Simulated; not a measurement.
**GaAg2: a trial structure relaxed**

Aim: relax GaAg2 from this start, CaCl2 type (Pnnm, No. 58), and see where it ends.

Computed with an electronic-structure code (DFT PBE, scalar-relativistic, plane waves, PAW, unless a step's input says otherwise).

### Step 1. Starting point

Symmetry: Pnnm, No. 58, orthorhombic system. Conventional cell: a = 5.300 Å, b = 5.462 Å, c = 3.568 Å, α = 90.00°, β = 90.00°, γ = 90.00°. Ga (site symmetry 2/m) has 6 Ag at 2.30 to 2.35 Å as nearest neighbours. Ag (site symmetry m) has 3 Ga at 2.30 to 2.35 Å as nearest neighbours.

Coordinates:

```cif
data_structure
_symmetry_space_group_name_H-M 'Pnnm'
_symmetry_Int_Tables_number 58
_cell_length_a 5.3005
_cell_length_b 5.4619
_cell_length_c 3.5676
_cell_angle_alpha 90.000
_cell_angle_beta 90.000
_cell_angle_gamma 90.000
_cell_volume 103.28
loop_
_atom_site_label
_atom_site_type_symbol
_atom_site_symmetry_multiplicity
_atom_site_Wyckoff_symbol
_atom_site_fract_x
_atom_site_fract_y
_atom_site_fract_z
_atom_site_occupancy
Ga1 Ga 2 a 0.50000 0.50000 0.50000 1
Ag1 Ag 4 g 0.22500 0.82500 0.50000 1
```

### Step 2. Probe: one point at the start

File input.yaml:

```yaml
crystal:
  lattice:
    - [5.3004615343, 0.0, 0.0]
    - [0.0, 5.4618537926, 0.0]
    - [0.0, 0.0, 3.5676183404]
  atoms:
    - { symbol: Ga, position: [0.5, 0.5, 0.5] }
    - { symbol: Ga, position: [0.0, 0.0, 0.0] }
    - { symbol: Ag, position: [0.225, 0.825, 0.5] }
    - { symbol: Ag, position: [0.725, 0.675, 0.0] }
    - { symbol: Ag, position: [0.775, 0.175, 0.5] }
    - { symbol: Ag, position: [0.275, 0.325, 0.0] }
basis:
  ecutwfc: 420
kpoints:
  mp_grid: { grid: [4, 4, 6] }
hamiltonian:
  xc: pbe
scf:
  occupations: { method: gaussian, width: 0.1 }
  lower_state_search: "off"
output:
  forces: true
  stress: true
  eigenvalues: true
```

Run with:

```sh
$ dft run input.yaml --threads 1 --pin off --max-ram 2560MiB --backend cpu --events-out ev --progress --plain --runs-dir out
```

The log of the run, shortened:

```text
[...]
SCF converged after 7 iterations
Free energy (F): -37923.375432 eV
[...]
E sigma→0 (E₀):  -37923.371840 eV
Entropy (-TS):   -0.007184 eV (-1.197 meV/atom)
Fermi energy:    15.534824 eV
[...]
--- Forces (eV/Å), atoms counted from 1 ---
  atom   1  Ga     0.00000000     0.00000000     0.00000000
  atom   2  Ga    -0.00000000     0.00000000     0.00000000
  atom   3  Ag     0.41381902     0.44735650     0.00000000
  atom   4  Ag     0.41381902    -0.44735650     0.00000000
  atom   5  Ag    -0.41381902    -0.44735650     0.00000000
  atom   6  Ag    -0.41381902     0.44735650     0.00000000
[...]
--- Stress (GPa, compression-positive) ---
       29.248239       0.000000       0.000000
        0.000000      29.457163       0.000000
        0.000000       0.000000      35.068941
  P = ⅓ Tr σ = 31.2581 GPa (312.581 kbar)
--- Band table (eV; the first three rows and the last of 36) ---
[...]
```

Run time: 12 s. Hardware: 1 thread of Arm Neoverse V2, shared host; peak memory 0.45 GiB.

The probe gives pressure 31.3 GPa, largest force 0.61 eV/Å, gap on this mesh none (metal). With stress or forces this large, a rough relaxation on a coarse mesh goes ahead of the careful one.

(Part 1 of 4 ends here.)
